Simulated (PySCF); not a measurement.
# VH₄S₄−: ligand-field states

Wanted: ligand-field states for VH₄S₄−.

Programs: PySCF 2.14.0, with routines of our own; each step states its level. All values are computed. Atoms count from 0.

## Step 1: The starting structure

9 atoms, charge -1, states of the metal's open shell are computed; geometry from: model geometry, bond lengths from ionic radii.

## Step 2: Ligand-field states: state-averaged CASSCF in water

The job: settings as JSON, then the geometry in Å.

```
{"job": {"kind": "lf", "basis": {"metal": "x2c-TZVPall", "ligand": "x2c-SVPall"}, "nevpt": true, "solvent": "water"}, "charge": -1, "metal": "V", "open_shell": "d2"}
V      0.000000     0.000000     0.000000
S      1.304811     1.304811     1.304812
H      0.515768     2.382530     1.449150
S     -1.304811    -1.304811     1.304812
H     -0.515768    -2.382530     1.449150
S     -1.304811     1.304811    -1.304812
H     -2.382530     0.515768    -1.449150
S      1.304811    -1.304811    -1.304812
H      2.382530    -0.515768    -1.449150
```

With the program's defaults for keys left out, this is: state-averaged CASSCF of the metal d shell, SC-NEVPT2 on the averaged canonical orbitals, state-interaction spin-orbit coupling.

Launch:

```sh
$ OMP_NUM_THREADS=1 python lf_run.py task.json out
```

This one command runs all jobs of the session in turn.

The log of the run:

```text
basis functions 140, electrons 92, active (2e, 5o)
stage 1: DIIS on the effective Fock matrix, level shift 0.30
cycle   1  E = -2544.0319181424  dE = -2.544e+03  max|g| = 7.348e-01
cycle   2  E = -2542.6918111532  dE =  1.340e+00  max|g| = 1.885e+00
cycle   3  E = -2542.8883967312  dE = -1.966e-01  max|g| = 1.475e+00
cycle   4  E = -2544.2705446446  dE = -1.382e+00  max|g| = 3.196e-01
cycle   5  E = -2544.5189887001  dE = -2.484e-01  max|g| = 1.971e-01
cycle   6  E = -2544.5432905770  dE = -2.430e-02  max|g| = 1.539e-01
cycle   7  E = -2544.5634094614  dE = -2.012e-02  max|g| = 1.068e-01
cycle   8  E = -2544.5733694437  dE = -9.960e-03  max|g| = 4.404e-02
cycle   9  E = -2544.5763999256  dE = -3.030e-03  max|g| = 1.712e-02
cycle  10  E = -2544.5768190253  dE = -4.191e-04  max|g| = 1.838e-02
[... 3 cycles left out ...]
cycle  14  E = -2544.5770792598  dE = -7.306e-06  max|g| = 7.421e-03
cycle  15  E = -2544.5770862486  dE = -6.989e-06  max|g| = 7.807e-03
cycle  16  E = -2544.5770767860  dE =  9.463e-06  max|g| = 9.046e-03
cycle  17  E = -2544.5770600977  dE =  1.669e-05  max|g| = 1.061e-02
cycle  18  E = -2544.5770442915  dE =  1.581e-05  max|g| = 1.200e-02
cycle  19  E = -2544.5769832995  dE =  6.099e-05  max|g| = 1.477e-02
cycle  20  E = -2544.5768526861  dE =  1.306e-04  max|g| = 1.900e-02
cycle  21  E = -2544.5765919609  dE =  2.607e-04  max|g| = 2.385e-02
cycle  22  E = -2544.5760793664  dE =  5.126e-04  max|g| = 3.004e-02
cycle  23  E = -2544.5750158482  dE =  1.064e-03  max|g| = 3.852e-02
stage 2: quasi-Newton rotations from the point of smallest gradient
cycle  25  E = -2544.5770965214  dE = -2.457e-05  max|g| = 7.156e-03
cycle  26  E = -2544.5771316023  dE = -3.508e-05  max|g| = 6.990e-04
cycle  27  E = -2544.5771331925  dE = -1.590e-06  max|g| = 2.681e-04
cycle  28  E = -2544.5771334342  dE = -2.417e-07  max|g| = 8.064e-05
cycle  29  E = -2544.5771334467  dE = -1.255e-08  max|g| = 2.151e-05
cycle  30  E = -2544.5771334492  dE = -2.497e-09  max|g| = 6.710e-06
converged average energy = -2544.5771334492

 mult deg   label        CASSCF/cm-1   NEVPT2/cm-1
   3   1   3B                  0.0           0.0
   3   2   3E               5320.4        5537.0
   1   1   1A              11606.0        8072.1
   1   1   1B              13135.9       10972.4
   3   1   3A              11479.5       12504.7
   3   1   3B              11326.9       13793.0
   3   2   3E              13464.9       15179.5
   1   2   1E              17665.3       15880.3
   3   1   3A              21076.8       19448.1
   1   1   1A              22698.1       21220.1
   1   1   1A              23356.6       21894.1
   3   2   3E              23031.2       22109.8
   1   1   1B              22863.2       23231.2
   1   2   1E              24709.5       23894.4
   1   1   1B              26684.6       26044.6
   1   1   1B              29349.9       28601.6
   1   1   1A              29320.7       29552.3
   1   2   1E              30366.8       30193.1
   1   1   1A              51151.4       44320.2

spin-orbit levels / cm-1
      0.00  x1  3B 1.00
      2.33  x2  3B 1.00
   5471.60  x1  3E 1.00
   5484.08  x1  3E 1.00
   5549.02  x2  3E 1.00
   5597.26  x1  3E 0.99
   5614.08  x1  3E 1.00
   8085.29  x1  1A 0.99
  10968.92  x1  1B 0.99
  12510.73  x2  3A 1.00
  12514.70  x1  3A 0.99
  13787.21  x1  3B 0.98
  13789.49  x2  3B 0.99
  15142.54  x1  3E 1.00
  15172.74  x1  3E 0.98
  15195.88  x2  3E 0.97
  15239.49  x1  3E 1.00
  15245.78  x1  3E 1.00
  15898.45  x2  1E 0.98
  19455.67  x1  3A 1.00
  19460.39  x2  3A 1.00
  21228.16  x1  1A 0.99
  21880.29  x1  1A 0.86 3E 0.14
  22068.57  x1  3E 0.99
  22093.78  x1  3E 0.86 1A 0.14
  22126.89  x1  3E 0.96 1B 0.04
  22127.09  x2  3E 1.00
  22180.98  x1  3E 1.00
  23296.43  x1  1B 0.96 3E 0.04
  23908.98  x2  1E 1.00
```

Wall time 11 s (1 thread of Arm Neoverse V1, shared host); peak memory 0.36 GiB.

Key values:

```
             quantity     value
spin-orbit constant ζ  156 cm⁻¹
```

Powder susceptibility:

```
T (K)  χT (cm³ K/mol)  μ(eff)
    2           0.771    2.48
    5           0.897    2.68
   10           0.918    2.71
   20           0.926    2.72
   30           0.929    2.73
   50           0.934    2.73
   75           0.939    2.74
  100           0.945    2.75
  150           0.955    2.76
  200           0.965    2.78
  250           0.975    2.79
  300           0.986    2.81
```

## Step 3: Ligand-field states: state-averaged CASSCF (bond length × 0.92) in water

The job: settings as JSON, then the geometry in Å.

```
{"job": {"kind": "lf", "basis": {"metal": "x2c-TZVPall", "ligand": "x2c-SVPall"}, "nevpt": true, "solvent": "water", "reuse": true}, "charge": -1, "metal": "V", "open_shell": "d2"}
V      0.000000     0.000000     0.000000
S      1.200427     1.200427     1.200427
H      0.411383     2.278145     1.344765
S     -1.200427    -1.200427     1.200427
H     -0.411383    -2.278145     1.344765
S     -1.200427     1.200427    -1.200427
H     -2.278145     0.411383    -1.344765
S      1.200427    -1.200427    -1.200427
H      2.278145    -0.411383    -1.344765
```

With the program's defaults for keys left out, this is: state-averaged CASSCF of the metal d shell, SC-NEVPT2 on the averaged canonical orbitals, state-interaction spin-orbit coupling.

The log of the run:

```text
basis functions 140, electrons 92, active (2e, 5o)
start from the orbitals of the previous structure
stage 1: DIIS on the effective Fock matrix, level shift 0.30
cycle   1  E = -2540.2874794920  dE = -2.540e+03  max|g| = 6.056e+00
cycle   2  E = -2543.4968913909  dE = -3.209e+00  max|g| = 1.285e+00
cycle   3  E = -2543.7116165130  dE = -2.147e-01  max|g| = 1.092e+00
cycle   4  E = -2544.3032807966  dE = -5.917e-01  max|g| = 3.094e-01
cycle   5  E = -2544.4536269978  dE = -1.503e-01  max|g| = 2.790e-02
cycle   6  E = -2544.4561889008  dE = -2.562e-03  max|g| = 3.436e-02
cycle   7  E = -2544.4587852210  dE = -2.596e-03  max|g| = 1.219e-02
cycle   8  E = -2544.4592496029  dE = -4.644e-04  max|g| = 7.452e-03
cycle   9  E = -2544.4593466725  dE = -9.707e-05  max|g| = 4.560e-03
cycle  10  E = -2544.4593754910  dE = -2.882e-05  max|g| = 2.983e-03
cycle  11  E = -2544.4593832720  dE = -7.781e-06  max|g| = 1.893e-03
cycle  12  E = -2544.4593859779  dE = -2.706e-06  max|g| = 1.175e-03
cycle  13  E = -2544.4593877182  dE = -1.740e-06  max|g| = 6.941e-04
cycle  14  E = -2544.4593883363  dE = -6.181e-07  max|g| = 4.045e-04
cycle  15  E = -2544.4593884937  dE = -1.573e-07  max|g| = 2.719e-04
cycle  16  E = -2544.4593885520  dE = -5.838e-08  max|g| = 2.184e-04
cycle  17  E = -2544.4593885918  dE = -3.976e-08  max|g| = 1.378e-04
cycle  18  E = -2544.4593886086  dE = -1.682e-08  max|g| = 8.344e-05
cycle  19  E = -2544.4593886142  dE = -5.603e-09  max|g| = 5.677e-05
cycle  20  E = -2544.4593886164  dE = -2.157e-09  max|g| = 4.424e-05
cycle  21  E = -2544.4593886176  dE = -1.181e-09  max|g| = 3.564e-05
cycle  22  E = -2544.4593886183  dE = -7.540e-10  max|g| = 2.365e-05
cycle  23  E = -2544.4593886187  dE = -3.874e-10  max|g| = 1.815e-05
cycle  24  E = -2544.4593886189  dE = -1.851e-10  max|g| = 1.336e-05
cycle  25  E = -2544.4593886190  dE = -1.073e-10  max|g| = 1.008e-05
cycle  26  E = -2544.4593886190  dE = -2.456e-11  max|g| = 9.998e-06
converged average energy = -2544.4593886190

 mult deg   label        CASSCF/cm-1   NEVPT2/cm-1
   3   1   3B                  0.0           0.0
   1   1   1A               8572.8        3711.9
   3   2   3E               6295.7        6115.4
   1   1   1B              12077.5        9797.1
   3   1   3A              14460.2       14964.5
   1   2   1E              17349.2       15074.0
   3   2   3E              17389.4       18888.5
   3   1   3B              15994.4       19379.9
   1   1   1A              22879.0       21562.9
   3   1   3A              22995.1       21964.1
   1   1   1A              24429.9       23445.4
   1   2   1E              26008.4       25727.2
   3   2   3E              26206.0       26489.5
   1   1   1B              26561.4       27567.9
   1   1   1B              28406.7       27793.3
   1   1   1B              32030.4       31101.0
   1   1   1A              32644.0       33083.8
   1   2   1E              34257.9       34306.8
   1   1   1A              51345.9       45539.8

spin-orbit levels / cm-1
      0.00  x1  3B 1.00
      1.71  x2  3B 1.00
   3706.86  x1  1A 1.00
   6066.92  x1  3E 1.00
   6079.07  x1  3E 1.00
   6124.52  x2  3E 1.00
   6170.01  x1  3E 1.00
   6176.73  x1  3E 1.00
   9805.54  x1  1B 1.00
  14964.90  x2  3A 0.95 1E 0.04
  14970.68  x1  3A 1.00
  15083.76  x2  1E 0.95 3A 0.04
  18844.71  x1  3E 0.94 3B 0.05
  18875.74  x1  3E 1.00
  18881.12  x2  3E 0.97 3B 0.03
  18911.05  x1  3E 1.00
  18915.25  x1  3E 1.00
  19403.70  x2  3B 0.97 3E 0.03
  19419.26  x1  3B 0.94 3E 0.06
  21571.18  x1  1A 1.00
  21971.17  x2  3A 1.00
  21972.89  x1  3A 1.00
  23457.40  x1  1A 1.00
  25738.70  x2  1E 1.00
  26466.57  x1  3E 1.00
  26466.88  x1  3E 1.00
  26492.72  x1  3E 0.97 1B 0.03
  26501.19  x2  3E 1.00
  26530.72  x1  3E 1.00
  27614.76  x1  1B 0.97 3E 0.03
```

Run time: 8.6 s. Hardware: 1 thread of Arm Neoverse V1, shared host; peak memory 0.37 GiB.

Warnings kept with the result: strongly covalent, metal-shell active space is small for this complex.

From this job:

```
             quantity     value
spin-orbit constant ζ  134 cm⁻¹
```

Powder susceptibility:

```
T (K)  χT (cm³ K/mol)  μ(eff)
    2           0.859    2.62
   20           0.950    2.76
  100           0.962    2.77
  300           0.991    2.81
```

## Step 4: Ligand-field states: state-averaged CASSCF (bond length × 0.96) in water

The job: settings as JSON, then the geometry in Å.

```
{"job": {"kind": "lf", "basis": {"metal": "x2c-TZVPall", "ligand": "x2c-SVPall"}, "nevpt": true, "solvent": "water", "reuse": true}, "charge": -1, "metal": "V", "open_shell": "d2"}
V      0.000000     0.000000     0.000000
S      1.252619     1.252619     1.252619
H      0.463576     2.330337     1.396957
S     -1.252619    -1.252619     1.252619
H     -0.463576    -2.330337     1.396957
S     -1.252619     1.252619    -1.252619
H     -2.330337     0.463576    -1.396957
S      1.252619    -1.252619    -1.252619
H      2.330337    -0.463576    -1.396957
```

Method: state-averaged CASSCF of the metal d shell, SC-NEVPT2 on the averaged canonical orbitals, state-interaction spin-orbit coupling.

The log of the run:

```text
basis functions 140, electrons 92, active (2e, 5o)
start from the orbitals of the previous structure
stage 1: DIIS on the effective Fock matrix, level shift 0.30
cycle   1  E = -2543.1350278915  dE = -2.543e+03  max|g| = 3.867e+00
cycle   2  E = -2544.4696666035  dE = -1.335e+00  max|g| = 3.482e-01
cycle   3  E = -2544.5231485447  dE = -5.348e-02  max|g| = 6.778e-02
cycle   4  E = -2544.5222081803  dE =  9.404e-04  max|g| = 8.231e-02
cycle   5  E = -2544.5280397351  dE = -5.832e-03  max|g| = 6.459e-02
cycle   6  E = -2544.5326890447  dE = -4.649e-03  max|g| = 1.056e-02
cycle   7  E = -2544.5329026172  dE = -2.136e-04  max|g| = 6.139e-03
cycle   8  E = -2544.5329927663  dE = -9.015e-05  max|g| = 4.874e-03
cycle   9  E = -2544.5330113600  dE = -1.859e-05  max|g| = 3.651e-03
cycle  10  E = -2544.5330208112  dE = -9.451e-06  max|g| = 4.146e-03
cycle  11  E = -2544.5330251996  dE = -4.388e-06  max|g| = 3.871e-03
cycle  12  E = -2544.5330281857  dE = -2.986e-06  max|g| = 3.801e-03
cycle  13  E = -2544.5330317123  dE = -3.527e-06  max|g| = 3.367e-03
cycle  14  E = -2544.5330346510  dE = -2.939e-06  max|g| = 2.871e-03
cycle  15  E = -2544.5330374460  dE = -2.795e-06  max|g| = 2.606e-03
cycle  16  E = -2544.5330388774  dE = -1.431e-06  max|g| = 2.308e-03
cycle  17  E = -2544.5330389030  dE = -2.559e-08  max|g| = 2.314e-03
cycle  18  E = -2544.5330386489  dE =  2.541e-07  max|g| = 2.281e-03
cycle  19  E = -2544.5330386003  dE =  4.865e-08  max|g| = 2.146e-03
cycle  20  E = -2544.5330388496  dE = -2.493e-07  max|g| = 2.113e-03
cycle  21  E = -2544.5330389913  dE = -1.418e-07  max|g| = 2.151e-03
cycle  22  E = -2544.5330390184  dE = -2.708e-08  max|g| = 2.246e-03
cycle  23  E = -2544.5330398708  dE = -8.524e-07  max|g| = 2.159e-03
cycle  24  E = -2544.5330408823  dE = -1.012e-06  max|g| = 1.428e-03
cycle  25  E = -2544.5330407104  dE =  1.719e-07  max|g| = 1.331e-03
cycle  26  E = -2544.5330421266  dE = -1.416e-06  max|g| = 8.205e-04
cycle  27  E = -2544.5330426445  dE = -5.179e-07  max|g| = 5.605e-04
cycle  28  E = -2544.5330426508  dE = -6.287e-09  max|g| = 7.822e-04
cycle  29  E = -2544.5330425148  dE =  1.360e-07  max|g| = 8.734e-04
cycle  30  E = -2544.5330423350  dE =  1.798e-07  max|g| = 1.010e-03
stage 2: quasi-Newton rotations from the point of smallest gradient
cycle  32  E = -2544.5330435111  dE = -8.665e-07  max|g| = 2.757e-04
cycle  33  E = -2544.5330436526  dE = -1.415e-07  max|g| = 2.992e-04
cycle  34  E = -2544.5330437244  dE = -7.181e-08  max|g| = 3.194e-05
cycle  35  E = -2544.5330437285  dE = -4.098e-09  max|g| = 9.971e-06
converged average energy = -2544.5330437285

 mult deg   label        CASSCF/cm-1   NEVPT2/cm-1
   3   1   3B                  0.0           0.0
   3   2   3E               5851.9        5865.4
   1   1   1A              10357.7        6235.7
   1   1   1B              12695.6       10468.6
   3   1   3A              12956.6       13731.3
   1   2   1E              17646.0       15604.8
   3   1   3B              13450.7       16287.8
   3   2   3E              15378.8       16975.0
   3   1   3A              21954.6       20555.1
   1   1   1A              22842.9       21397.3
   1   1   1A              23851.2       22570.8
   3   2   3E              24437.8       23993.7
   1   2   1E              25353.5       24734.3
   1   1   1B              24570.6       25208.2
   1   1   1B              27552.1       26903.8
   1   1   1B              30657.5       29800.1
   1   1   1A              30928.8       31273.8
   1   2   1E              32187.2       32085.5
   1   1   1A              51262.4       44773.6

spin-orbit levels / cm-1
      0.00  x1  3B 1.00
      2.03  x2  3B 1.00
   5806.53  x1  3E 1.00
   5818.69  x1  3E 1.00
   5860.29  x1  3E 0.84 1A 0.16
   5876.01  x2  3E 1.00
   5933.45  x1  3E 1.00
   6308.89  x1  1A 0.84 3E 0.16
  10473.54  x1  1B 1.00
  13736.98  x2  3A 1.00
  13738.81  x1  3A 1.00
  15603.33  x2  1E 0.99
  16260.39  x1  3B 0.94 3E 0.05
  16279.51  x2  3B 0.97
  16950.18  x1  3E 1.00
  16991.42  x1  3E 0.95 3B 0.05
  17011.29  x2  3E 0.97
  17018.02  x1  3E 1.00
  17019.13  x1  3E 1.00
  20563.22  x1  3A 1.00
  20564.44  x2  3A 1.00
  21406.46  x1  1A 1.00
  22581.36  x1  1A 1.00
  23960.41  x1  3E 1.00
  23962.04  x1  3E 1.00
  24007.19  x1  3E 0.97 1B 0.03
  24007.58  x2  3E 1.00
  24050.63  x1  3E 1.00
  24747.59  x2  1E 1.00
  25261.23  x1  1B 0.97 3E 0.03
```

Run time: 10 s. Hardware: 1 thread of Arm Neoverse V1, shared host; peak memory 0.37 GiB.

In short:

```
             quantity     value
spin-orbit constant ζ  146 cm⁻¹
```

Powder susceptibility:

```
T (K)  χT (cm³ K/mol)  μ(eff)
    2           0.815    2.55
   20           0.938    2.74
  100           0.954    2.76
  300           0.988    2.81
```

[end of part 1 of 2]
